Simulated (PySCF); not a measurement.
# LiTe⁻: the SCF solver's settings, part 2 of 2

PySCF 2.14.0; each run moves one setting of the base script, with the edits that it forces. The steps go on from the part before.

## Step 5: Second-order solver on

Edit 3 changes second-order solver: off → on.

The input, input.py:

```python
from pyscf import gto, dft

mol = gto.M(
    atom='Li 0 0 0; Te 0 0 2.516',
    basis='x2c-svpall',
    charge=-1,
    spin=0,
    symmetry=True,
    verbose=4,
)
mf = dft.RKS(mol, xc='wb97')
mf = mf.sfx2c1e()
mf = mf.newton()
mf.kernel()
mf.analyze()
print('orbital energies (hartree):', mf.mo_energy[..., max(0, mol.nelec[1]-3):mol.nelec[0]+3].round(4))
```

The run is started by

```sh
> python input.py
```

What it wrote:

```text
[... 32 set-up lines left out, the same as in an earlier log ...]
******** <class 'pyscf.soscf.newton_ah.SecondOrdersfX2C1eSymAdaptedRKS'> ********
method = SecondOrdersfX2C1eSymAdaptedRKS
[... 29 set-up lines left out, the same as in an earlier log ...]
******** <class 'pyscf.x2c.sfx2c1e.sfX2C1eSymAdaptedRKS'> Newton solver flags ********
SCF tol = 1e-09
conv_tol_grad = None
max. SCF cycles = 50
[... 2 set-up lines left out, the same as in an earlier log ...]
max_cycle_inner = 12
max_stepsize = 0.05
ah_start_tol = 1e+09
ah_level_shift = 0
ah_conv_tol = 1e-12
ah_lindep = 1e-14
ah_start_cycle = 1
ah_max_cycle = 40
ah_grad_trust_region = 2.5
kf_interval = 4
kf_trust_region = 5
canonicalization = True
Set conv_tol_grad to 3.16228e-05
[... 2 set-up lines left out, the same as in an earlier log ...]
HOMO (E1y) = -0.287966890467267  LUMO (A1) = -0.0541572818853803  gap/eV = 6.36228
Initial guess E= -6801.22143600193  |g|= 0.419487
macro= 0  E= -6801.30837972461  delta_E= -0.0869437  |g|= 0.258757  3 KF 17 JK
macro= 1  E= -6801.3129816327  delta_E= -0.00460191  |g|= 0.02706  3 KF 9 JK
macro= 2  E= -6801.31353528831  delta_E= -0.000553656  |g|= 0.00511061  3 KF 10 JK
macro= 3  E= -6801.31355343042  delta_E= -1.81421e-05  |g|= 0.000499155  2 KF 9 JK
macro= 4  E= -6801.31355343043  delta_E= -1.72804e-11  |g|= 1.8307e-05  1 KF 3 JK
Canonicalize SCF orbitals
macro X = 5  E=-6801.31355343043  |g|= 1.8307e-05  total 13 KF 54 JK
converged SCF energy = -6801.31355343043

WARN: Orbital degeneracy broken

**** SCF Summaries ****
Total Energy =                       -6801.313553430432876
Nuclear Repulsion Energy =              32.810669675484903
One-electron Energy =                -9410.065508685502209
Two-electron Energy =                 2575.941285579584473
Two-electron Coulomb Energy =         2756.221494934160546
DFT Exchange-Correlation Energy =     -180.280209354575902
HOMO-LUMO gap [eV] =                     6.362283514306812
Wave-function symmetry id = 0
occupancy for each irrep:     A1  E1x  E1y  E2x  E2y
                              12    6    6    2    2
**** MO energy ****
MO #1 (A1 #1), energy= -1160.15207961562 occ= 2
MO #2 (A1 #2), energy= -177.911286554378 occ= 2
MO #3 (A1 #3), energy= -159.874320350282 occ= 2
MO #4 (E1x #1), energy= -159.873681325946 occ= 2
MO #5 (E1y #1), energy= -159.873681325943 occ= 2
MO #6 (A1 #4), energy= -35.3882191868785 occ= 2
MO #7 (A1 #5), energy= -29.505606383557 occ= 2
MO #8 (E1x #2), energy= -29.5037369476019 occ= 2
MO #9 (E1y #2), energy= -29.5037369476111 occ= 2
MO #10 (A1 #6), energy= -20.5429767956981 occ= 2
MO #11 (E1x #3), energy= -20.5425428037091 occ= 2
MO #12 (E1y #3), energy= -20.5425428037084 occ= 2
MO #13 (E2y #1), energy= -20.5413525193741 occ= 2
MO #14 (E2x #1), energy= -20.5413510834524 occ= 2
MO #15 (A1 #7), energy= -5.95572925878844 occ= 2
MO #16 (A1 #8), energy= -4.12627276294838 occ= 2
MO #17 (E1x #4), energy= -4.1206256913403 occ= 2
MO #18 (E1y #4), energy= -4.12062569136189 occ= 2
MO #19 (A1 #9), energy= -1.89173235747551 occ= 2
MO #20 (A1 #10), energy= -1.41259569309686 occ= 2
MO #21 (E1x #5), energy= -1.41052624344528 occ= 2
MO #22 (E1y #5), energy= -1.41052624344955 occ= 2
MO #23 (E2y #2), energy= -1.40564280476817 occ= 2
MO #24 (E2x #2), energy= -1.40563225907194 occ= 2
MO #25 (A1 #11), energy= -0.412577364280746 occ= 2
MO #26 (A1 #12), energy= -0.0565154875278584 occ= 2
MO #27 (E1x #6), energy= -0.0321166206174865 occ= 2
MO #28 (E1y #6), energy= -0.0321166206103294 occ= 2
MO #29 (A1 #13), energy= 0.13652255862225 occ= 0
MO #30 (A1 #14), energy= 0.236736951104911 occ= 0
MO #31 (E1x #7), energy= 0.272838275417542 occ= 0
MO #32 (E1y #7), energy= 0.272838275433959 occ= 0
MO #33 (A1 #15), energy= 0.391067329748565 occ= 0
MO #34 (A1 #16), energy= 0.604400858940613 occ= 0
MO #35 (A1 #17), energy= 0.681582892273261 occ= 0
MO #36 (E2x #3), energy= 0.746969087500839 occ= 0
MO #37 (E2y #3), energy= 0.746971746252246 occ= 0
MO #38 (E1x #8), energy= 0.752417671436987 occ= 0
MO #39 (E1y #8), energy= 0.752417671435281 occ= 0
MO #40 (E1x #9), energy= 0.847949790370437 occ= 0
MO #41 (E1y #9), energy= 0.847949790364125 occ= 0
MO #42 (E1x #10), energy= 0.900826494400919 occ= 0
MO #43 (E1y #10), energy= 0.900826494398583 occ= 0
MO #44 (A1 #18), energy= 0.932664409831025 occ= 0
MO #45 (A1 #19), energy= 1.09311331802625 occ= 0
 ** Mulliken pop on meta-lowdin orthogonal AOs  **
 ** Mulliken pop  **
pop of  0 Li 1s           1.99932
pop of  0 Li 2s           0.53212
pop of  0 Li 3s           0.00015
pop of  0 Li 2px          0.07630
pop of  0 Li 2py          0.07630
pop of  0 Li 2pz          0.00348
pop of  0 Li 3px          0.00423
pop of  0 Li 3py          0.00423
pop of  0 Li 3pz          0.00712
pop of  1 Te 1s           2.00000
pop of  1 Te 2s           2.00000
pop of  1 Te 3s           2.00000
pop of  1 Te 4s           2.00000
pop of  1 Te 5s           1.91326
pop of  1 Te 6s           0.00310
pop of  1 Te 2px          2.00000
pop of  1 Te 2py          2.00000
pop of  1 Te 2pz          2.00000
pop of  1 Te 3px          1.99999
pop of  1 Te 3py          1.99999
pop of  1 Te 3pz          1.99999
pop of  1 Te 4px          1.99999
pop of  1 Te 4py          1.99999
pop of  1 Te 4pz          1.99999
pop of  1 Te 5px          1.91192
pop of  1 Te 5py          1.91192
pop of  1 Te 5pz          1.53730
pop of  1 Te 6px          0.00496
pop of  1 Te 6py          0.00496
pop of  1 Te 6pz          0.00058
pop of  1 Te 3dxy         2.00000
pop of  1 Te 3dyz         2.00000
pop of  1 Te 3dz^2        1.99999
pop of  1 Te 3dxz         2.00000
pop of  1 Te 3dx2-y2      2.00000
pop of  1 Te 4dxy         1.99998
pop of  1 Te 4dyz         1.99995
pop of  1 Te 4dz^2        1.99990
pop of  1 Te 4dxz         1.99995
pop of  1 Te 4dx2-y2      1.99998
pop of  1 Te 5dxy         0.00002
pop of  1 Te 5dyz         0.00266
pop of  1 Te 5dz^2        0.00372
pop of  1 Te 5dxz         0.00266
pop of  1 Te 5dx2-y2      0.00002
 ** Mulliken atomic charges  **
charge of    0Li =      0.29676
charge of    1Te =     -1.29676
Dipole moment(X, Y, Z, Debye):  0.00000,  0.00000, -14.34871
orbital energies (hartree): [-0.0565 -0.0321 -0.0321  0.1365  0.2367  0.2728]
```

Run time: 18 s. Hardware: 1 thread, shared host.

This run: E(SCF) = -6801.313553 Eh (no change), 5 macro-iterations.

## Step 6: Level shift 1 hartree

Edit 4 changes level shift: none → 1 hartree.

The input, input.py:

```python
from pyscf import gto, dft

mol = gto.M(
    atom='Li 0 0 0; Te 0 0 2.516',
    basis='x2c-svpall',
    charge=-1,
    spin=0,
    symmetry=True,
    verbose=4,
)
mf = dft.RKS(mol, xc='wb97')
mf = mf.sfx2c1e()
mf.level_shift = 1.0
mf.kernel()
mf.analyze()
print('orbital energies (hartree):', mf.mo_energy[..., max(0, mol.nelec[1]-3):mol.nelec[0]+3].round(4))
```

The run is started by

```sh
> python input.py
```

What it wrote:

```text
[... 34 set-up lines left out, the same as in an earlier log ...]
level_shift factor = 1.0
[... 31 set-up lines left out, the same as in an earlier log ...]
init E= -6801.01481710445
HOMO (E1y) = 0.0483407586537989  LUMO (A1) = 0.626255159419792  gap/eV = 15.72585
cycle= 1 E= -6801.23825917948  delta_E= -0.223  |g|= 0.361  |ddm|= 1.36
HOMO (E1y) = 0.0512917968869013  LUMO (A1) = 1.12182535133245  gap/eV = 29.13070
cycle= 2 E= -6801.28705241851  delta_E= -0.0488  |g|= 0.153  |ddm|= 0.578
HOMO (E1y) = -0.00269213572986127  LUMO (A1) = 1.12721236135234  gap/eV = 30.74627
cycle= 3 E= -6801.29866139703  delta_E= -0.0116  |g|= 0.0989  |ddm|= 0.184
HOMO (E1y) = -0.0171222890861049  LUMO (A1) = 1.13145674135164  gap/eV = 31.25443
cycle= 4 E= -6801.30433349685  delta_E= -0.00567  |g|= 0.0725  |ddm|= 0.123
HOMO (E1y) = -0.024953984860665  LUMO (A1) = 1.13409241334759  gap/eV = 31.53926
cycle= 5 E= -6801.30781207273  delta_E= -0.00348  |g|= 0.0556  |ddm|= 0.101
HOMO (E1y) = -0.0283257959142909  LUMO (A1) = 1.13568969180185  gap/eV = 31.67447
cycle= 6 E= -6801.30999673424  delta_E= -0.00218  |g|= 0.044  |ddm|= 0.0861
HOMO (E1y) = -0.0305380588897908  LUMO (A1) = 1.13569603357716  gap/eV = 31.73485
cycle= 7 E= -6801.31136942843  delta_E= -0.00137  |g|= 0.0349  |ddm|= 0.066
HOMO (E1y) = -0.0310749118224634  LUMO (A1) = 1.13649571117806  gap/eV = 31.77121
cycle= 8 E= -6801.3122052991  delta_E= -0.000836  |g|= 0.0281  |ddm|= 0.0504
HOMO (E1y) = -0.0322312294214315  LUMO (A1) = 1.13655105910927  gap/eV = 31.80419
cycle= 9 E= -6801.31273554338  delta_E= -0.00053  |g|= 0.0227  |ddm|= 0.0428
HOMO (E1y) = -0.0322938746748282  LUMO (A1) = 1.13658931273526  gap/eV = 31.80693
cycle= 10 E= -6801.31306551008  delta_E= -0.00033  |g|= 0.0179  |ddm|= 0.0336
HOMO (E1y) = -0.0322963815182167  LUMO (A1) = 1.13656833943138  gap/eV = 31.80643
cycle= 11 E= -6801.31326268439  delta_E= -0.000197  |g|= 0.0141  |ddm|= 0.0274
HOMO (E1y) = -0.0323438740119033  LUMO (A1) = 1.13658121281435  gap/eV = 31.80807
cycle= 12 E= -6801.31338036703  delta_E= -0.000118  |g|= 0.0111  |ddm|= 0.0209
HOMO (E1y) = -0.032229645265661  LUMO (A1) = 1.13659278460218  gap/eV = 31.80528
cycle= 13 E= -6801.31345163729  delta_E= -7.13e-05  |g|= 0.00853  |ddm|= 0.0163
HOMO (E1y) = -0.0322205711554495  LUMO (A1) = 1.13655395697667  gap/eV = 31.80397
cycle= 14 E= -6801.31349375572  delta_E= -4.21e-05  |g|= 0.00656  |ddm|= 0.0123
HOMO (E1y) = -0.0322307513229583  LUMO (A1) = 1.1365447654176  gap/eV = 31.80400
cycle= 15 E= -6801.31351808284  delta_E= -2.43e-05  |g|= 0.00505  |ddm|= 0.009
HOMO (E1y) = -0.0322186906154218  LUMO (A1) = 1.13653687189445  gap/eV = 31.80346
cycle= 16 E= -6801.31353248595  delta_E= -1.44e-05  |g|= 0.00388  |ddm|= 0.00681
HOMO (E1y) = -0.0321913804352749  LUMO (A1) = 1.13652963522783  gap/eV = 31.80252
cycle= 17 E= -6801.31354100297  delta_E= -8.52e-06  |g|= 0.00298  |ddm|= 0.00516
HOMO (E1y) = -0.0321930931392351  LUMO (A1) = 1.13652832013669  gap/eV = 31.80253
cycle= 18 E= -6801.3135460189  delta_E= -5.02e-06  |g|= 0.00229  |ddm|= 0.0039
HOMO (E1y) = -0.0321768485063361  LUMO (A1) = 1.13652878124807  gap/eV = 31.80210
cycle= 19 E= -6801.31354899691  delta_E= -2.98e-06  |g|= 0.00175  |ddm|= 0.00298
HOMO (E1y) = -0.032173046752723  LUMO (A1) = 1.13652694581517  gap/eV = 31.80195
cycle= 20 E= -6801.31355075979  delta_E= -1.76e-06  |g|= 0.00134  |ddm|= 0.00227
HOMO (E1y) = -0.0321649524367831  LUMO (A1) = 1.13652656655018  gap/eV = 31.80172
cycle= 21 E= -6801.31355181398  delta_E= -1.05e-06  |g|= 0.00103  |ddm|= 0.00174
HOMO (E1y) = -0.0321513456288867  LUMO (A1) = 1.13652551412007  gap/eV = 31.80132
cycle= 22 E= -6801.31355245168  delta_E= -6.38e-07  |g|= 0.000785  |ddm|= 0.00136
HOMO (E1y) = -0.0321471349800782  LUMO (A1) = 1.13652454980076  gap/eV = 31.80118
cycle= 23 E= -6801.31355283272  delta_E= -3.81e-07  |g|= 0.0006  |ddm|= 0.00105
HOMO (E1y) = -0.0321319795820136  LUMO (A1) = 1.13652280620677  gap/eV = 31.80072
cycle= 24 E= -6801.31355307038  delta_E= -2.38e-07  |g|= 0.000454  |ddm|= 0.000845
HOMO (E1y) = -0.0321275798068503  LUMO (A1) = 1.13652236299556  gap/eV = 31.80058
cycle= 25 E= -6801.31355321165  delta_E= -1.41e-07  |g|= 0.000344  |ddm|= 0.000648
HOMO (E1y) = -0.0321200771508725  LUMO (A1) = 1.13652233363389  gap/eV = 31.80038
cycle= 26 E= -6801.3135532985  delta_E= -8.68e-08  |g|= 0.000259  |ddm|= 0.000517
HOMO (E1y) = -0.0321191915979606  LUMO (A1) = 1.13652239065034  gap/eV = 31.80036
cycle= 27 E= -6801.3135533502  delta_E= -5.17e-08  |g|= 0.000196  |ddm|= 0.000399
HOMO (E1y) = -0.0321187605976754  LUMO (A1) = 1.13652264248605  gap/eV = 31.80035
cycle= 28 E= -6801.31355338165  delta_E= -3.14e-08  |g|= 0.000148  |ddm|= 0.000317
HOMO (E1y) = -0.0321201530980293  LUMO (A1) = 1.13652301952459  gap/eV = 31.80040
cycle= 29 E= -6801.31355340025  delta_E= -1.86e-08  |g|= 0.000113  |ddm|= 0.000244
HOMO (E1y) = -0.0321205555584596  LUMO (A1) = 1.13652306219954  gap/eV = 31.80041
cycle= 30 E= -6801.31355341155  delta_E= -1.13e-08  |g|= 8.68e-05  |ddm|= 0.000191
HOMO (E1y) = -0.03212081404582  LUMO (A1) = 1.13652335616751  gap/eV = 31.80043
cycle= 31 E= -6801.3135534183  delta_E= -6.74e-09  |g|= 6.77e-05  |ddm|= 0.000145
HOMO (E1y) = -0.0321215726008157  LUMO (A1) = 1.13652340462424  gap/eV = 31.80045
cycle= 32 E= -6801.31355342243  delta_E= -4.14e-09  |g|= 5.36e-05  |ddm|= 0.000113
HOMO (E1y) = -0.032122395544945  LUMO (A1) = 1.13652337287171  gap/eV = 31.80047
cycle= 33 E= -6801.313553425  delta_E= -2.56e-09  |g|= 4.33e-05  |ddm|= 8.79e-05
HOMO (E1y) = -0.032122160321999  LUMO (A1) = 1.13652324400928  gap/eV = 31.80046
cycle= 34 E= -6801.31355342663  delta_E= -1.64e-09  |g|= 3.59e-05  |ddm|= 6.92e-05
HOMO (E1y) = -0.03211899088762  LUMO (A1) = 1.13652275283885  gap/eV = 31.80036
cycle= 35 E= -6801.31355342784  delta_E= -1.2e-09  |g|= 3.07e-05  |ddm|= 6.26e-05
HOMO (E1y) = -0.0321181655907221  LUMO (A1) = 1.13652265457495  gap/eV = 31.80034
cycle= 36 E= -6801.31355342863  delta_E= -7.98e-10  |g|= 2.7e-05  |ddm|= 5.22e-05
HOMO (E1y) = -0.0321246149092563  LUMO (A1) = 0.136522525387198  gap/eV = 4.58912
Extra cycle  E= -6801.31355342976  delta_E= -1.13e-09  |g|= 2.01e-05  |ddm|= 0.000139
converged SCF energy = -6801.31355342976
**** SCF Summaries ****
Total Energy =                       -6801.313553429761669
Nuclear Repulsion Energy =              32.810669675484903
One-electron Energy =                -9410.065410298042480
Two-electron Energy =                 2575.941187192795951
Two-electron Coulomb Energy =         2756.221396695690146
DFT Exchange-Correlation Energy =     -180.280209502894110
HOMO-LUMO gap [eV] =                     4.589122435775910
Wave-function symmetry id = 0
occupancy for each irrep:     A1  E1x  E1y  E2x  E2y
                              12    6    6    2    2
**** MO energy ****
MO #1 (A1 #1), energy= -1160.15208676798 occ= 2
MO #2 (A1 #2), energy= -177.911293826164 occ= 2
MO #3 (A1 #3), energy= -159.874327831163 occ= 2
MO #4 (E1x #1), energy= -159.873688468596 occ= 2
MO #5 (E1y #1), energy= -159.873688468596 occ= 2
MO #6 (A1 #4), energy= -35.3882266754967 occ= 2
MO #7 (A1 #5), energy= -29.5056145760363 occ= 2
MO #8 (E1x #2), energy= -29.5037440800104 occ= 2
MO #9 (E1y #2), energy= -29.5037440800104 occ= 2
MO #10 (A1 #6), energy= -20.5429847252237 occ= 2
MO #11 (E1x #3), energy= -20.5425504999169 occ= 2
MO #12 (E1y #3), energy= -20.5425504999169 occ= 2
MO #13 (E2x #1), energy= -20.541358079553 occ= 2
MO #14 (E2y #1), energy= -20.541358079553 occ= 2
MO #15 (A1 #7), energy= -5.9557371696213 occ= 2
MO #16 (A1 #8), energy= -4.12628273415908 occ= 2
MO #17 (E1x #4), energy= -4.12063262620071 occ= 2
MO #18 (E1y #4), energy= -4.12063262620071 occ= 2
MO #19 (A1 #9), energy= -1.89174063699662 occ= 2
MO #20 (A1 #10), energy= -1.41260549766858 occ= 2
MO #21 (E1x #5), energy= -1.41053518273875 occ= 2
MO #22 (E1y #5), energy= -1.41053518273875 occ= 2
MO #23 (E2x #2), energy= -1.40563860418053 occ= 2
MO #24 (E2y #2), energy= -1.40563860418053 occ= 2
MO #25 (A1 #11), energy= -0.412585461244277 occ= 2
MO #26 (A1 #12), energy= -0.0565190825021042 occ= 2
MO #27 (E1x #6), energy= -0.0321246149092563 occ= 2
MO #28 (E1y #6), energy= -0.0321246149092563 occ= 2
MO #29 (A1 #13), energy= 0.136522525387198 occ= 0
MO #30 (A1 #14), energy= 0.236740858981092 occ= 0
MO #31 (E1x #7), energy= 0.272833896083508 occ= 0
MO #32 (E1y #7), energy= 0.272833896083508 occ= 0
MO #33 (A1 #15), energy= 0.391065164680922 occ= 0
MO #34 (A1 #16), energy= 0.604396004876623 occ= 0
MO #35 (A1 #17), energy= 0.681575752500388 occ= 0
MO #36 (E2x #3), energy= 0.746962862735019 occ= 0
MO #37 (E2y #3), energy= 0.746962862735019 occ= 0
MO #38 (E1x #8), energy= 0.75241001902989 occ= 0
MO #39 (E1y #8), energy= 0.75241001902989 occ= 0
MO #40 (E1x #9), energy= 0.847941976855331 occ= 0
MO #41 (E1y #9), energy= 0.847941976855331 occ= 0
MO #42 (E1x #10), energy= 0.90082073341231 occ= 0
MO #43 (E1y #10), energy= 0.90082073341231 occ= 0
MO #44 (A1 #18), energy= 0.932655576794162 occ= 0
MO #45 (A1 #19), energy= 1.09310581706508 occ= 0
 ** Mulliken pop on meta-lowdin orthogonal AOs  **
 ** Mulliken pop  **
pop of  0 Li 1s           1.99932
pop of  0 Li 2s           0.53220
pop of  0 Li 3s           0.00015
pop of  0 Li 2px          0.07629
pop of  0 Li 2py          0.07629
pop of  0 Li 2pz          0.00347
pop of  0 Li 3px          0.00423
pop of  0 Li 3py          0.00423
pop of  0 Li 3pz          0.00712
pop of  1 Te 1s           2.00000
pop of  1 Te 2s           2.00000
pop of  1 Te 3s           2.00000
pop of  1 Te 4s           2.00000
pop of  1 Te 5s           1.91327
pop of  1 Te 6s           0.00310
pop of  1 Te 2px          2.00000
pop of  1 Te 2py          2.00000
pop of  1 Te 2pz          2.00000
pop of  1 Te 3px          1.99999
pop of  1 Te 3py          1.99999
pop of  1 Te 3pz          1.99999
pop of  1 Te 4px          1.99999
pop of  1 Te 4py          1.99999
pop of  1 Te 4pz          1.99999
pop of  1 Te 5px          1.91194
pop of  1 Te 5py          1.91194
pop of  1 Te 5pz          1.53721
pop of  1 Te 6px          0.00496
pop of  1 Te 6py          0.00496
pop of  1 Te 6pz          0.00058
pop of  1 Te 3dxy         2.00000
pop of  1 Te 3dyz         2.00000
pop of  1 Te 3dz^2        1.99999
pop of  1 Te 3dxz         2.00000
pop of  1 Te 3dx2-y2      2.00000
pop of  1 Te 4dxy         1.99998
pop of  1 Te 4dyz         1.99995
pop of  1 Te 4dz^2        1.99990
pop of  1 Te 4dxz         1.99995
pop of  1 Te 4dx2-y2      1.99998
pop of  1 Te 5dxy         0.00002
pop of  1 Te 5dyz         0.00266
pop of  1 Te 5dz^2        0.00372
pop of  1 Te 5dxz         0.00266
pop of  1 Te 5dx2-y2      0.00002
 ** Mulliken atomic charges  **
charge of    0Li =      0.29671
charge of    1Te =     -1.29671
Dipole moment(X, Y, Z, Debye):  0.00000,  0.00000, -14.34808
orbital energies (hartree): [-0.0565 -0.0321 -0.0321  0.1365  0.2367  0.2728]
```

Run time: 15 s. Hardware: 1 thread, shared host.

Result: E(SCF) = -6801.313553 Eh (no change), 36 cycles.

## Step 7: Side by side

The summary covers parts 1 to 2.

```
                     run  E(SCF) (hartree)  from base (eV)   cycles  gap (eV)
                    base      -6801.313553               0       11      4.59
            DIIS space 2      -6801.313553          0.0000       14      4.59
point-group symmetry off      -6801.313553          0.0000       11      4.59
  second-order solver on      -6801.313553          0.0000  5 macro      4.59
   level shift 1 hartree      -6801.313553          0.0000       36      4.59
```

Wall time on 1 thread, shared host, start-up included: base 5.9 s; DIIS space 2 6.9 s; point-group symmetry off 5.9 s; second-order solver on 18 s; level shift 1 hartree 15 s.

Distance from each run's final energy (log10 hartree) by cycle:

```
                     run  cycle 1  cycle 2  cycle 3  cycle 5  cycle 8  cycle 12
                    base     -1.0     -1.4     -3.6     -5.1     -7.5      done
            DIIS space 2     -1.0     -1.4     -3.6     -5.0     -6.6      -8.4
point-group symmetry off     -1.0     -1.4     -3.6     -5.1     -7.5      done
  second-order solver on     -2.3     -3.2     -4.7    < -11     done      done
   level shift 1 hartree     -1.1     -1.6     -1.8     -2.2     -2.9      -3.8
```

In words: No change of the SCF energy comes from DIIS space 2 or point-group symmetry off or second-order solver on or level shift 1 hartree. The base needs 11 cycles and the run with level shift 1 hartree needs 36. The dearest run is “second-order solver on”, at 18 s against 5.9 s.
